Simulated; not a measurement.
# Ca3Hg: one candidate structure, part 2 of 2

Aim: relax Ca3Hg from this start, BiF3 (D0_3) type (Fm-3m, No. 225), and see where it ends.

DFT PBE, scalar-relativistic, plane waves, PAW. The steps go on from the part before.

### Step 4. Changing settings: xc r2scan, ecutwfc left out

Contents of input.yaml:

```yaml
crystal:
  lattice:
    - [0.0, 3.997766962, 3.997766962]
    - [3.997766962, 0.0, 3.997766962]
    - [3.997766962, 3.997766962, 0.0]
  atoms:
    - { symbol: Ca, position: [0.5, 0.5, 0.5] }
    - { symbol: Ca, position: [0.25, 0.25, 0.25] }
    - { symbol: Ca, position: [0.75, 0.75, 0.75] }
    - { symbol: Hg, position: [0.0, 0.0, 0.0] }
kpoints:
  mp_grid: { grid: [10, 10, 10] }
hamiltonian:
  xc: r2scan
scf:
  occupations: { method: gaussian, width: 0.1 }
output:
  forces: true
  eigenvalues: true
  stress: true
```

Command:

```
dft run input.yaml --threads 1 --pin off --max-ram 2560MiB --backend cpu --events-out ev --progress --plain --runs-dir out
```

What it wrote, cut to the lines that bear on the results:

```text
Warning: RAYON_NUM_THREADS=1 ignored (pool sized by the plan → 1); use --threads N
[...]
Pseudopotentials: kind: paw
Pseudopotential: Ca, paw, valence charge 10, recommended cutoff 500 eV (meta_gga), Ca.paw
Pseudopotential: Hg, paw, valence charge 20, recommended cutoff 500 eV (meta_gga), Hg.paw
Functional definition: r2SCAN
[...]
Crystal: 4 atoms, lattice volume = 127.786 Å³
Basis set: ecut = 500 eV, 3287 PW (Γ), exchange–correlation on 180×180×180 points (64 copies of the dense FFT grid, shifted against one another)
Bands: 30, of which v1, the nominal top of the filled ones, is band 25 counted from 1 (24 counted from 0)
Symmetry: 48 space group operations
Space group: Fm-3m (ITA 225), of the structure as read, at distance tolerance 5.0e-5 Å
k-points: 47 of 1000
[...]
SCF iter   1: F=—  HF=-19293.446369 eV  |F-HF|=—  |Δ(HF+E_count)|=         —  Δρ=7.29e-3  dr2=1.56e-1  dr2_τ=1.17e-2  ethr=1.77e-3  ⟨swp⟩=8.3  Hψ=6394  notcnv=0
[...]
SCF iter   7: F=-19293.531838 eV  HF=-19293.531838 eV  |F-HF|=1.64e-8  |Δ(HF+E_count)|=   9.52e-9  Δρ=4.64e-6  dr2=5.83e-8  dr2_τ=3.85e-9  ethr=2.00e-10  ⟨swp⟩=9.2  Hψ=6385  notcnv=0
[...]
SCF converged after 7 iterations
Free energy (F): -19293.531838 eV
[...]
E sigma→0 (E₀):  -19293.525679 eV
Entropy (-TS):   -0.012318 eV (-3.080 meV/atom)
Fermi energy:    7.899687 eV
[...]
--- Forces (eV/Å), atoms counted from 1 ---
  atom   1  Ca     0.00000000    -0.00000000     0.00000000
  atom   2  Ca     0.00000000    -0.00000000     0.00000000
  atom   3  Ca    -0.00000000    -0.00000000     0.00000000
  atom   4  Hg    -0.00000000     0.00000000    -0.00000000
[...]
--- Stress (GPa, compression-positive) ---
       -0.748047       0.000000       0.000000
       -0.000000      -0.748047       0.000000
        0.000000       0.000000      -0.748047
  P = ⅓ Tr σ = -0.7480 GPa (-7.480 kbar)
--- Band table (eV; the first three rows and the last of 47) ---
[...]
```

It took 21 s on 1 thread of Arm Neoverse V1, shared host; peak memory 0.85 GiB.

```csv
run,ending,energy change,pressure (GPa),gap (eV),force (eV/Å),cycles,time
step 3,converged,-,0.0,0.00,0.00,-,58 s
variant,converged,not comparable,-0.7,0.00,0.00,7,21 s
```

Total energies don't compare across a change of functional; the pressure goes from 0.0 to -0.7 GPa. The cutoff changed too.

### Step 5. Second relaxation

Contents of input.yaml:

```yaml
crystal:
  lattice:
    - [0.0, 3.997766962, 3.997766962]
    - [3.997766962, 0.0, 3.997766962]
    - [3.997766962, 3.997766962, 0.0]
  atoms:
    - { symbol: Ca, position: [0.5, 0.5, 0.5] }
    - { symbol: Ca, position: [0.25, 0.25, 0.25] }
    - { symbol: Ca, position: [0.75, 0.75, 0.75] }
    - { symbol: Hg, position: [0.0, 0.0, 0.0] }
basis:
  ecutwfc: 420
kpoints:
  mp_grid: { grid: [10, 10, 10] }
hamiltonian:
  xc: pbe
scf:
  occupations: { method: gaussian, width: 0.1 }
output:
  forces: true
  stress: true
  eigenvalues: true
relax:
  adjacent_minimum: "off"
  f_tol: 0.01
  max_steps: 80
  cell: { stress_tol: 0.05 }
```

Command:

```
dft run input.yaml --threads 1 --pin off --max-ram 2560MiB --backend cpu --events-out ev --progress --plain --runs-dir out
```

What it wrote, cut to the lines that bear on the results:

```text
Warning: RAYON_NUM_THREADS=1 ignored (pool sized by the plan → 1); use --threads N
[...]
Pseudopotentials: kind: paw
Pseudopotential: Ca, paw, valence charge 10, recommended cutoff 420 eV (normal), Ca.paw
Pseudopotential: Hg, paw, valence charge 20, recommended cutoff 420 eV (normal), Hg.paw
Functional definition: PBE
[...]
Crystal: 4 atoms, lattice volume = 127.786 Å³
Basis set: ecut = 420 eV, 2445 PW (Γ), exchange–correlation on 80×80×80 points (8 copies of the dense FFT grid, shifted against one another)
Bands: 30, of which v1, the nominal top of the filled ones, is band 25 counted from 1 (24 counted from 0)
Symmetry: 48 space group operations
Space group: Fm-3m (ITA 225), of the structure as read, at distance tolerance 5.0e-5 Å
k-points: 47 of 1000
[...]
SCF iter   1: F=—  HF=-19264.688127 eV  |F-HF|=—  |Δ(HF+E_count)|=         —  Δρ=1.59e-3  dr2=4.61e-3  ethr=1.77e-3  ⟨swp⟩=8.5  Hψ=6475  notcnv=0
[...]
  atom   4  Hg    -0.00000000     0.00000000    -0.00000000
[...]
--- Stress (GPa, compression-positive) ---
       -0.016196      -0.000000      -0.000000
       -0.000000      -0.016196       0.000000
       -0.000000      -0.000000      -0.016196
  P = ⅓ Tr σ = -0.0162 GPa (-0.162 kbar)
--- Band table (eV; the first three rows and the last of 47) ---
[...]
--- Relaxed structure (1 steps of the walk, 1 accepted, 1 SCFs on fresh bases) ---
  F+E_penalty+E_count = -19264.68980570 eV   max|allowed force component| = 1.156e-17 eV/Å   (the final SCF, on the basis selected at the relaxed cell)
  cell:  # Å, volume = 127.7857 Å³
    - [0.0, 3.997766962, 3.997766962]
    - [3.997766962, 0.0, 3.997766962]
    - [3.997766962, 3.997766962, 0.0]
  atoms:
    - { symbol: Ca, position: [0.49999999999999994, 0.49999999999999994, 0.49999999999999994] }
    - { symbol: Ca, position: [0.24999999999999997, 0.24999999999999997, 0.24999999999999997] }
    - { symbol: Ca, position: [0.7499999999999999, 0.7499999999999999, 0.7499999999999999] }
    - { symbol: Hg, position: [0.0, 0.0, 0.0] }
```

Wall time 18 s (1 thread of Arm Neoverse V1, shared host); peak memory 0.45 GiB.

The steps of the relaxation:

```
step  energy from step 1 (eV/cell)  largest force component (eV/Å)  pressure (GPa)  volume (Å³)
   1                        0.0000                          0.0000           -0.02       127.79
   2                        0.0000                          0.0000           -0.02       127.79
```

Step 1 is the start. Step 2 repeats the geometry before it on a plane-wave basis chosen anew for that cell, so its energy need not be comparable with the rows above.

Lengths and angles in the start's conventional setting:

|  | before | after | change |
| --- | --- | --- | --- |
| a (Å) | 7.996 | 7.996 | 0.0 % |
| b (Å) | 7.996 | 7.996 | 0.0 % |
| c (Å) | 7.996 | 7.996 | 0.0 % |
| volume (Å³/atom) | 31.95 | 31.95 | 0.0 % |
| shortest distance (Å) | 3.462 | 3.462 | 0.0 % |
| space group (0.01 Å) | Fm-3m | Fm-3m | same |

Forces and stress were held to the start's 48 operations: a distortion of lower symmetry was not tested.

### Step 6. A further run, with the input changed

input.yaml, as its differences from that of step 5:

```diff
@@ -12,2 +12,3 @@
   ecutwfc: 420
+  ecutrho_ratio: 2
 kpoints:
@@ -18,10 +19,6 @@
   occupations: { method: gaussian, width: 0.1 }
+  max_iter: 75
 output:
   forces: true
+  eigenvalues: true
   stress: true
-  eigenvalues: true
-relax:
-  adjacent_minimum: "off"
-  f_tol: 0.01
-  max_steps: 80
-  cell: { stress_tol: 0.05 }
```

Command:

```
dft run input.yaml --threads 1 --pin off --max-ram 2560MiB --backend cpu --events-out ev --progress --plain --runs-dir out
```

What it wrote, cut to the lines that bear on the results:

```text
Warning: basis.ecutrho_ratio = 2 (ecutrho = 840 eV) is below the records' recommended 1680 eV
settings of this run that can trade accuracy for cost: basis.ecutrho_ratio < 4. Do not mix this run's numbers with those of runs without the same settings; the input reference describes each key
Warning: RAYON_NUM_THREADS=1 ignored (pool sized by the plan → 1); use --threads N
[...]
Pseudopotentials: kind: paw
Pseudopotential: Ca, paw, valence charge 10, recommended cutoff 420 eV (normal), Ca.paw
Pseudopotential: Hg, paw, valence charge 20, recommended cutoff 420 eV (normal), Hg.paw
Functional definition: PBE
[...]
Crystal: 4 atoms, lattice volume = 127.786 Å³
Basis set: ecut = 420 eV, 2445 PW (Γ), exchange–correlation on 64×64×64 points (8 copies of the dense FFT grid, shifted against one another)
Bands: 30, of which v1, the nominal top of the filled ones, is band 25 counted from 1 (24 counted from 0)
Symmetry: 48 space group operations
[...]
SCF iter   6: F=-19264.689527 eV  HF=-19264.689527 eV  |F-HF|=8.76e-9  |Δ(HF+E_count)|=   1.58e-7  Δρ=3.73e-6  dr2=3.10e-8  ethr=2.00e-10  ⟨swp⟩=8.0  Hψ=5711  notcnv=0
[...]
SCF converged after 6 iterations
Free energy (F): -19264.689527 eV
[...]
E sigma→0 (E₀):  -19264.679656 eV
Entropy (-TS):   -0.019742 eV (-4.935 meV/atom)
Fermi energy:    7.907748 eV
[...]
--- Forces (eV/Å), atoms counted from 1 ---
  atom   1  Ca     0.00000000    -0.00000000    -0.00000000
  atom   2  Ca     0.00000000    -0.00000000     0.00000000
  atom   3  Ca     0.00000000    -0.00000000     0.00000000
  atom   4  Hg     0.00000000     0.00000000    -0.00000000
[...]
--- Stress (GPa, compression-positive) ---
       -0.017601       0.000000      -0.000000
       -0.000000      -0.017601       0.000000
       -0.000000      -0.000000      -0.017601
  P = ⅓ Tr σ = -0.0176 GPa (-0.176 kbar)
--- Band table (eV; the first three rows and the last of 47) ---
[...]
settings of this run that can trade accuracy for cost: basis.ecutrho_ratio < 4. Do not mix this run's numbers with those of runs without the same settings; the input reference describes each key
```

Run time: 13 s. Hardware: 1 thread of Arm Neoverse V1, shared host; peak memory 0.42 GiB.

### Step 7. A look at that input

This run ends as converged, with warnings (cutoff below recommended). Its log warns: «basis.ecutrho_ratio = 2 (ecutrho = 840 eV) is below the records' recommended 1680 eV»

Look at the input: basis.ecutrho_ratio is 2. The risk: density grid too coarse. Here it did no harm, as the sound run's energy shows (within 1 meV an atom).

To undo it: delete basis.ecutrho_ratio (the default then holds).

```csv
run,ending,energy change,pressure (GPa),gap (eV),force (eV/Å),cycles,time
step 5,converged,0,0.0,0.00,0.00,-,18 s
altered,converged,+0.1 meV/atom,0.0,0.00,0.00,6,13 s
```

Changing the numerical grids hardly moves the energy: +0.1 meV/atom.

### Step 8. Results

The summary covers parts 1 to 2. Changes of volume or cell count from the first structure of part 1.

Formation energies count from the elements, computed with the same settings in runs not shown here.

| quantity | value |
| --- | --- |
| cell (conventional) | a = 7.996 Å, b = 7.996 Å, c = 7.996 Å, α = 90.00°, β = 90.00°, γ = 90.00° |
| space group | Fm-3m (No. 225) |
| volume | 31.95 Å³/atom |
| gap on the mesh | none (metal) |
| formation energy from the elements | -0.164 eV/atom |

The space group stayed Fm-3m, and from the first guess the volume went from 38.11 to 31.95 Å³/atom. With -0.16 eV/atom it lies under the elements, which doesn't yet make it stable against other compounds of them. The runs treat Hg without spin-orbit coupling.
